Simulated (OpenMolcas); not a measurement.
# S: a chain of runs

Aim: a series of 9 runs (ROHF/def2-TZVPP, CASSCF(6,4)/def2-TZVPP, CASPT2(6,4)/def2-TZVPP, CASPT2[IPEA 0](6,4)/def2-TZVPP, SC-NEVPT2(6,4)/def2-TZVPP, PC-NEVPT2(6,4)/def2-TZVPP, MC-PDFT[tPBE](6,4)/def2-TZVPP, MC-PDFT[ftPBE](6,4)/def2-TZVPP, and more) of S. 

The calculation is run with OpenMolcas 26.06.

### Step 1. The energy at ROHF/def2-TZVPP (run 1)

input.xyz

```xyz
1

S      0.000000     0.000000     0.000000
```

step1.input

```
>>> EXPORT MOLCAS_PRINT=2

&gateway
  baslib = $CurrDir
  coord = input.xyz
  basis = def2-TZVPP
  group = NoSym

&seward

&scf
  uhf
  spin = 3
  prorbitals = 0

&rasscf
  fileorb = $Project.UnaOrb
  spin = 3
  nactel = 2 0 0
  inactive = 7
  ras2 = 2
  outorbitals = Canonical
  orblisting = Nothing
```

The basis set def2-TZVPP is read from a file made from the Basis Set Exchange's data (not shown).

Started as:

```console
$ export MOLCAS_MEM=1860
$ pymolcas step1.input > step1.log
```

Standard output:

```text
--- Start Module: gateway ---
[...]
--- Stop Module: gateway /rc=_RC_ALL_IS_WELL_ ---
[...]
      Basis functions           42
[...]
--- Start Module: scf ---
[...]
       Convergence after  20 Iterations
[...]
::    Total SCF energy                               -397.5019983952
[...]
      Total spin, S                                     1.0039697091
[...]
--- Stop Module: scf /rc=_RC_ALL_IS_WELL_ ---
[...]
--- Start Module: rasscf ---
[...]
      Number of active orbitals                  2
[...]
      Spin quantum number                      1.0
[...]
      Active orbitals                            2
[...]
      Number of CSFs                             1
[...]
      Number of root(s) required                 1
[...]
      Convergence after  7 iterations
[...]
      printout of CI-coefficients larger than  0.05 for root  1
      energy=    -397.496261
      conf/sym  11     Coeff  Weight
             1  uu   1.00000 1.00000
      Natural orbitals and occupation numbers for root  1
      sym 1:   1.000000   1.000000
      ************************************************************************************************************************
      *                                                    Final results                                                     *
[...]
::    RASSCF root number  1 Total energy:   -397.49626086
[...]
      Total electronic charge=   16.000000
      Total            charge=   -0.000000
[...]
      Dipole Moment (debye):
      Origin of the operator (angstrom)=    0.0000    0.0000    0.0000
                   X=  4.4926E-10               Y= -6.6969E-10               Z= -2.7091E-10           Total=  8.5072E-10
      Quadrupole Moment (debye*angstrom):
[...]
--- Stop Module: rasscf /rc=_RC_ALL_IS_WELL_ ---
[...]
```

Wall time 4.2 s (1 thread of Intel Xeon Platinum 8259CL at 2.50GHz (Skylake/Cascade Lake), shared host); peak memory 0.38 GiB.

### Step 2. The S atom: the energy at CASSCF(6,4)/def2-TZVPP (run 2)

input.xyz is that of step 1.

step2.inp

```
>>> EXPORT MOLCAS_PRINT=2

&gateway
  baslib=$CurrDir
  coord=input.xyz
  basis=def2-TZVPP
  group=NoSym

&seward

&rasscf
  fileorb=$CurrDir/step1.RasOrb
  spin=3
  nactel=6 0 0
  inactive=5
  ras2=4
  orblisting=Nothing
  orbappear=Compact
```

The basis set def2-TZVPP is read from a file made from the Basis Set Exchange's data (not shown).

Run the same way, it converges to -397.49626 Eh (log not shown).

Runs 3 to 5 aren't shown in full; the table further down has their settings and results.

### Step 3. The S atom: the energy at PC-NEVPT2(6,4)/def2-TZVPP (run 6)

input.xyz is that of step 2.

step6.input

```
&GATEWAY
  BasLib = $CurrDir
  Coord = input.xyz
  Basis = def2-TZVPP
  Group = NoSym

&SEWARD

&RASSCF
  FileOrb = $CurrDir/step2.RasOrb
  Spin = 3
  Nactel = 6 0 0
  Inactive = 5
  Ras2 = 4
  OrbListing = Nothing
  OrbAppear = Compact

&CASPT2
  PC-NEVPT2
  Frozen = 5
```

The basis set def2-TZVPP is read from a file made from the Basis Set Exchange's data (not shown).

Run the same way, it converges to -397.61111 Eh (log not shown).

Runs 7 to 8 aren't shown in full; the table further down has their settings and results.

### Step 4. The S atom: the energy at MRCI(6,4)/def2-TZVPP (run 9)

input.xyz is that of step 3.

step9.inp

```
* S MRCI
&gateway
baslib
$CurrDir
coord
input.xyz
basis
def2-TZVPP
group
NoSym
&seward
&rasscf
fileorb
$CurrDir/step2.RasOrb
spin
3
nactel
6 0 0
inactive
5
ras2
4
orblisting
Nothing
orbappear
Compact
&motra
lumorb
frozen
5
&guga
electrons
6
spin
3
inactive
0
active
4
ciall
1
&mrci
sdci
```

The basis set def2-TZVPP is read from a file made from the Basis Set Exchange's data (not shown).

Started as:

```console
$ export MOLCAS_MEM=1860
$ pymolcas step9.inp > step9.log
```

Standard output:

```text
--- Start Module: gateway ---
[...]
--- Stop Module: gateway /rc=_RC_ALL_IS_WELL_ ---
[...]
      Basis functions           42
[...]
      Number of active orbitals                  4
[...]
      Spin quantum number                      1.0
[...]
      Active orbitals                            4
[...]
      Number of CSFs                             6
[...]
      Number of root(s) required                 1
[...]
      Convergence after  4 iterations
[...]
      printout of CI-coefficients larger than  0.05 for root  1
      energy=    -397.496261
      conf/sym  1111     Coeff  Weight
             1  22uu   1.00000 1.00000
      Natural orbitals and occupation numbers for root  1
      sym 1:   2.000000   2.000000   1.000000   1.000000
      ************************************************************************************************************************
      *                                                    Final results                                                     *
[...]
::    RASSCF root number  1 Total energy:   -397.49626086
[...]
      Dipole Moment (debye):
      Origin of the operator (angstrom)=    0.0000    0.0000    0.0000
                   X=  1.6318E-11               Y=  4.5879E-12               Z= -4.8775E-12           Total=  1.7639E-11
      Quadrupole Moment (debye*angstrom):
[...]
--- Start Module: guga ---
[...]
--- Stop Module: guga /rc=_RC_ALL_IS_WELL_ ---
[...]
       (But an ACPF correction will be computed)
       USE THE DEFAULT ACPF G-VALUE GFAC=  0.33333333333333331
[...]
                      CI ENERGY:  -397.63914739
[...]
                ACPF CORRECTION:    -0.00691749
[...]
      Total electronic charge=   16.000000
      Total            charge=    0.000000
[...]
     ACPF CORRECTION:     -0.00691749
[...]
  CI State   1     Total energy:   -397.63914739     QDav:     -0.01063363     QACPF:     -0.00691749
[...]
```

Wall time 4.5 s (1 thread of Intel Xeon Platinum 8259CL at 2.50GHz (Skylake/Cascade Lake), shared host); peak memory 0.38 GiB.

### Step 5. All runs side by side

| run | level | active rule | inactive | energy (Eh) | dipole moment (D) of the reference | wall time |
| --- | --- | --- | --- | --- | --- | --- |
| 1 | ROHF/def2-TZVPP | – | – | -397.496261 | 0.00 | 4.2 s |
| 2 | CASSCF(6,4)/def2-TZVPP | full valence | 5 | -397.496261 | 0.00 | 2.4 s |
| 3 | CASPT2(6,4)/def2-TZVPP | full valence | 5 | -397.620960 | 0.00 | 2.7 s |
| 4 | CASPT2[IPEA 0](6,4)/def2-TZVPP | full valence | 5 | -397.630260 | 0.00 | 3.3 s |
| 5 | SC-NEVPT2(6,4)/def2-TZVPP | full valence | 5 | -397.610583 | 0.00 | 3.6 s |
| 6 | PC-NEVPT2(6,4)/def2-TZVPP | full valence | 5 | -397.611110 | 0.00 | 2.7 s |
| 7 | MC-PDFT[tPBE](6,4)/def2-TZVPP | full valence | 5 | -397.923661 | 0.00 | 4.2 s |
| 8 | MC-PDFT[ftPBE](6,4)/def2-TZVPP | full valence | 5 | -398.005541 | 0.00 | 3.3 s |
| 9 | MRCI(6,4)/def2-TZVPP | full valence | 5 | -397.639147 | 0.00 | 4.5 s |

### Step 6. Summary of results

| quantity | value |
| --- | --- |
| S atom, run 9: total energy | -397.63915 Eh |
| S atom, run 9: dipole moment (CASSCF density) | 0.00 D |

In words: Below the ROHF energy at the same shape and in the same basis (def2-TZVPP): CASSCF(6,4) +0.0 mEh; CASPT2(6,4) -124.7 mEh; CASPT2[IPEA 0](6,4) -134.0 mEh; SC-NEVPT2(6,4) -114.3 mEh; PC-NEVPT2(6,4) -114.8 mEh; MRCI(6,4) -142.9 mEh. Active-space methods hold only the correlation inside their space unless a perturbation or CI step follows. All runs together took 31 s, the longest 4.5 s.
